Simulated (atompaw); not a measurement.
**A PAW (atompaw) potential for Er, from input to tests**

Aim: build the potential from the settings below, then test how well it stands in for the atom: scattering, ghost states and the plane-wave cutoff that it needs.

Method: atompaw 4.2.0.5, PBEsol, scalar-relativistic.

## Step 1: The atom and the settings

Typed settings, in words:

| Item | Value |
| --- | --- |
| element | erbium (Er, Z = 68) |
| type | PAW |
| frozen core | [Kr] 4d10 |
| valence charge | 22 |
| reference configuration | 4f12 5s2 5p6 5d0 6s1.75 6p0.25 |
| partial waves | 5s (bound): rc 2.30 bohr; 6s (bound): rc 1.85 bohr; 5p (bound): rc 1.80 bohr; 6p (bound): rc 3.00 bohr; 5d (bound, empty): rc 3.00 bohr; 5d channel at 2.7 Ry: rc 3.00 bohr; 4f (bound): rc 0.80 bohr; 4f channel at 0.5 Ry: rc 0.80 bohr |
| local potential | bessel scheme, radius 2.25 bohr |
| core correction | smooth core density matched at 1.55 bohr |
| augmentation charge | sinc compensation charge, radius 2.85 bohr; PAW radius 3.00 bohr; waves and projectors: custom polynom vanderbiltortho |

The nodes and maxima of the atom's own shells, from an earlier all-electron run, set the scale for the radii.

All-electron outer shells of the reference configuration (PBEsol, scalar-relativistic, ld1.x):

```json
{"shell": "4p", "level (eV)": "-314.62", "outermost node (bohr)": "0.27", "outermost maximum (bohr)": "0.49"}
{"shell": "4d", "level (eV)": "-165.62", "outermost node (bohr)": "0.25", "outermost maximum (bohr)": "0.51"}
{"shell": "5s", "level (eV)": "-52.31", "outermost node (bohr)": "0.60", "outermost maximum (bohr)": "1.11"}
{"shell": "5p", "level (eV)": "-26.82", "outermost node (bohr)": "0.65", "outermost maximum (bohr)": "1.28"}
{"shell": "6s", "level (eV)": "-4.08", "outermost node (bohr)": "1.52", "outermost maximum (bohr)": "3.34"}
{"shell": "4f", "level (eV)": "-3.58", "outermost node (bohr)": "–", "outermost maximum (bohr)": "0.51"}
{"shell": "6p", "level (eV)": "-1.30", "outermost node (bohr)": "1.86", "outermost maximum (bohr)": "4.68"}
{"shell": "5d", "level (eV)": "-1.21", "outermost node (bohr)": "0.73", "outermost maximum (bohr)": "2.08"}
```

## Step 2: Generation

Er.input reads:

```
Er 68
GGA-PBESOL scalarrelativistic loggrid 2001 logderivrange -6 5 276
6 6 5 4 0 0
6 0 1.75
6 1 0.25
5 2 0
4 3 12
0 0 0
c
c
c
c
v
v
c
c
c
v
v
c
c
v
v
3
3.00 2.85 2.25 1.55
n
n
y
2.7
n
y
0.5
n
custom polynom vanderbiltortho sinc
bessel
2.30
1.85
1.80
3.00
3.00
3.00
0.80
0.80
PWSCFOUT
UPFDX 0.0125d0 UPFXMIN -7.d0 UPFZMESH 68.d0
END
```

On the command line:

```
$ atompaw < Er.input > Er.log
```

The output, the file Er (summary file):

```text
 Completed calculations for Er (AE)

 Exchange-correlation type: GGA, Perdew-Burke-Ernzerhof modified (PBEsol)

 Radial integration grid is logarithmic 
 r0 =   9.9947729E-05 h =   6.7964456E-03   n =      2001 rmax =   8.0000000E+01

 Scalar relativistic calculation

 AEatom converged in  78 iterations
   nz     =  68.00
   delta  =       1.154431966093E-13

 All Electron Orbital energies:         
  n  l      occupancy      energy
  1  0      2.0000000E+00 -4.2154966E+03
  2  0      2.0000000E+00 -7.0823050E+02
  3  0      2.0000000E+00 -1.5869201E+02
  4  0      2.0000000E+00 -3.1304738E+01
  5  0      2.0000000E+00 -3.8451579E+00
  6  0      1.7500000E+00 -2.9977773E-01
  2  1      6.0000000E+00 -6.2644206E+02
  3  1      6.0000000E+00 -1.3381799E+02
  4  1      6.0000000E+00 -2.3124361E+01
  5  1      6.0000000E+00 -1.9715188E+00
  6  1      2.5000000E-01 -9.5734458E-02
  3  2      1.0000000E+01 -1.0268297E+02
  4  2      1.0000000E+01 -1.2172709E+01
  5  2      0.0000000E+00 -8.8924704E-02
  4  3      1.2000000E+01 -2.6300015E-01

 Total energy
   Total                    :   -26164.30988018414791

 ---
 Completed calculations for Er (SC)

 Exchange-correlation type: GGA, Perdew-Burke-Ernzerhof modified (PBEsol)

 Radial integration grid is logarithmic 
 r0 =   9.9947729E-05 h =   6.7964456E-03   n =      2001 rmax =   8.0000000E+01

 Scalar relativistic calculation

 SCatom converged in   6 iterations
   nz     =  68.00
   delta  =       7.149571209858E-16

 Valence Electron Orbital energies:         
  n  l      occupancy      energy
   5  0      2.0000000E+00 -3.8451579E+00
   6  0      1.7500000E+00 -2.9977773E-01
   5  1      6.0000000E+00 -1.9715188E+00
   6  1      2.5000000E-01 -9.5734459E-02
   5  2      0.0000000E+00 -8.8924705E-02
   4  3      1.2000000E+01 -2.6300015E-01

 Total energy
   Total                    :   -26164.30988019930737
   Valence                  :     -877.65265091592119

 PAW parameters: 
       lmax =            3
         rc =    3.0020980371954722     
        irc =         1518
   rc_shape =    2.8626124413179856     
    rc_vloc =    2.2565783872270306     
    rc_core =    1.5527461875065669     
   Vloc: truncated form - Vps(r)=A.sin(qr)/r for r<rc
   Projector type: polynomial pseudization + Vanderbilt ortho.
   Sinc^2 compensation charge shape zeroed at   2.8626E+00

 Number of basis functions     8
 No.   n  nodes  l      Energy         Cp coeff         Occ
  1    5    4    0   -0.3845158E+01 -0.1155515E+01  0.2000000E+01
  2    6    5    0   -0.2997777E+00 -0.3358595E+02  0.1750000E+01
  3    5    3    1   -0.1971519E+01 -0.2658772E+00  0.6000000E+01
  4    6    4    1   -0.9573446E-01  0.4518993E+02  0.2500000E+00
  5    5    2    2   -0.8892470E-01  0.2470341E+02  0.0000000E+00
  6  999    3    2    0.2700000E+01 -0.2682995E+02  0.0000000E+00
  7    4    0    3   -0.2630002E+00 -0.2796731E+01  0.1200000E+02
  8  999    1    3    0.5000000E+00 -0.1732683E+02  0.0000000E+00

 Eigenvalues of overlap operator (in the basis of projectors):
    1        5.30462909E-01
    2        6.02329829E-01
    3        1.61037109E+00
    4        2.35550660E+00
    5        1.71428786E+01
    6        3.29011376E+01
    7        1.91809751E+02
    8        7.94851665E+02

 Orbital leakage outside PAW augmentation regions
   orb  is_core?  %out_of_sphere
   1 0    T           0.00
   2 0    T          -0.00
   3 0    T          -0.00
   4 0    T           0.00
   5 0    F           0.17
   6 0    F          74.19
   2 1    T           0.00
   3 1    T          -0.00
   4 1    T           0.00
   5 1    F           1.47
   6 1    F          93.57
   3 2    T           0.00
   4 2    T           0.00
   5 2    F          51.55
   4 3    F           0.74

 Summary of PAW energies
   Total valence energy     :   -877.65264796407280
   Smooth energy            :    185.76989082406124
   One center               :  -1063.42253878813403
   Smooth kinetic           :    264.94638071461821
   Vloc energy              :    -61.76693031742499
   Smooth exch-corr         :    -29.89339840496606
   One-center xc            :   -516.93688962262797
```

Run time: 40 s. Hardware: 1 thread, shared host.

Partial waves on a coarse radial grid (AE all-electron, PS pseudo):

```
r (bohr)    6p AE    6p PS
   0.115  -0.0386  -0.0010
   0.231  -0.0260  -0.0038
   0.346   0.0787  -0.0082
   0.462   0.0945  -0.0138
   0.577   0.0393  -0.0201
   0.692  -0.0362  -0.0265
   0.808  -0.1028  -0.0323
   0.923  -0.1483  -0.0368
   1.038  -0.1721  -0.0393
   1.154  -0.1769  -0.0391
   1.269  -0.1667  -0.0359
   1.385  -0.1452  -0.0290
   1.500  -0.1161  -0.0183
   1.615  -0.0819  -0.0038
   1.731  -0.0446   0.0147
   1.846  -0.0062   0.0365
   1.962   0.0327   0.0616
   2.077   0.0706   0.0889
   2.192   0.1073   0.1180
   2.308   0.1427   0.1482
   2.423   0.1759   0.1785
   2.538   0.2072   0.2082
   2.654   0.2367   0.2370
   2.769   0.2639   0.2640
   2.885   0.2894   0.2894
   3.000   0.3126   0.3126
```

## Step 3: Logarithmic derivatives

Taken from the files of the generation run. The phase is arctan(r·u′/u) with u = r·R, unwrapped, with energies in Ry. A pole is an energy at which the radial function vanishes at the test radius. The pseudo phase is shifted by a multiple of π to meet the all-electron one at the reference energy. Levels narrower than the energy grid can be missing from the poles. The last column is the largest difference on the grid between −1 and +1 Ry.

```tsv
channel	radius (bohr)	reference (Ry)	poles AE	poles PS	window around the reference with phases within 0.05 rad (Ry)	largest difference near zero (rad)
s	3.00	-0.30	-3.81, 1.93	-3.81, 1.90	below 3.7	0.002
p	3.00	-0.10	-1.88, 3.23	-1.88, 3.01	below 4.2	0.020
d	3.00	-0.09	0.62	0.63	the whole range	0.006
f	3.00	-0.26	-0.26, 3.34	-0.26, 3.38	below 4.9	0.000
```

Phases (rad) along the scan:

```
E (Ry)    p AE    p PS    d AE    d PS
 -6.00   1.427   1.427   1.434   1.436
 -5.52   1.420   1.420   1.428   1.430
 -5.04   1.412   1.411   1.421   1.423
 -4.56   1.401   1.401   1.413   1.415
 -4.08   1.389   1.389   1.404   1.406
 -3.60   1.372   1.372   1.392   1.395
 -3.12   1.348   1.347   1.378   1.381
 -2.64   1.301   1.300   1.360   1.363
 -2.16   0.997   0.995   1.335   1.339
 -1.68  -1.706  -1.707   1.298   1.303
 -1.20  -1.809  -1.809   1.235   1.240
 -0.72  -1.888  -1.888   1.088   1.093
 -0.24  -2.010  -2.010   0.332   0.335
  0.24  -2.283  -2.283  -1.327  -1.323
  0.72  -3.132  -3.146  -1.608  -1.602
  1.20  -4.118  -4.136  -1.737  -1.730
  1.68  -4.444  -4.459  -1.871  -1.864
  2.16  -4.577  -4.592  -2.133  -2.126
  2.64  -4.651  -4.669  -3.034  -3.034
  3.12  -4.702  -4.724  -4.132  -4.125
  3.60  -4.743  -4.774  -4.441  -4.430
  4.08  -4.781  -4.827  -4.563  -4.548
  4.56  -4.823  -4.901  -4.630  -4.612
```

## Step 4: Plane-wave convergence, by spherical Bessel functions

A separate test, outside the generator: the pseudo-atom's Hamiltonian at the reference potential is diagonalised in spherical Bessel functions j_l(qr) that vanish at 20 bohr, with q² up to the cutoff.

All-electron valence levels (Ry): 5s -3.8452, 6s -0.2998, 5p -1.9715, 6p -0.0957, 5d -0.0889, 4f -0.2630. The lowest levels of each channel (Ry) by cutoff; the last column sums, over occupied levels, occupation times the distance from the level at 400 Ry. A positive value at high cutoff is not a bound level.

```
cutoff (Ry)     s #1     s #2     p #1     p #2     d #1     f #1  Σ f·Δε (mRy)
          8  -3.8364  -0.2929  -1.4800  -0.0956  -0.0865   0.0862        7159.8
         15  -3.8444  -0.2997  -1.9630  -0.0957  -0.0887   0.0862        4233.7
         25  -3.8451  -0.2998  -1.9710  -0.0957  -0.0889   0.0862        4183.9
         40  -3.8451  -0.2998  -1.9715  -0.0957  -0.0889   0.0862        4181.1
         55  -3.8452  -0.2998  -1.9715  -0.0957  -0.0889   0.0862        4181.0
         90  -3.8452  -0.2998  -1.9715  -0.0957  -0.0889   0.0862        4180.7
        120  -3.8452  -0.2998  -1.9715  -0.0957  -0.0889   0.0846        4161.4
        180  -3.8452  -0.2998  -1.9715  -0.0957  -0.0889  -0.2474         178.0
        260  -3.8452  -0.2998  -1.9715  -0.0957  -0.0889  -0.2567          66.5
        400  -3.8452  -0.2998  -1.9715  -0.0957  -0.0889  -0.2622           0.0
```

The sum stays within 10 mRy only somewhere over 300 Ry and within 1 mRy only somewhere over 300 Ry. The sum leaves out empty levels, which can need more. Ghost test: no level below the all-electron spectrum of its channel (s, p, d, f tested).

## Step 5: What came out

| quantity | value |
| --- | --- |
| cutoffs for 10 and 1 mRy, occupied levels | over 300 Ry and over 300 Ry |
| bound ghosts | none found |
| largest phase difference near zero energy, channels read | 0.020 rad |
| lowest eigenvalue of the overlap (Bessel basis) | 0.461 (s) |
| share of valence orbitals outside the PAW sphere | 5s 0 %, 6s 74 %, 5p 1 %, 6p 94 %, 5d 52 %, 4f 1 % |
| UPF file | written |

In words: It counts as very hard, with over 300 Ry needed at the looser tolerance. The slowest occupied level is 4f: taken alone it needs over 300 Ry to come within 1 mRy, against 21 Ry for 5p. The Bessel-basis test finds no level below the valence levels. Near zero energy the phases of the channels with partial waves agree within 0.020 rad.
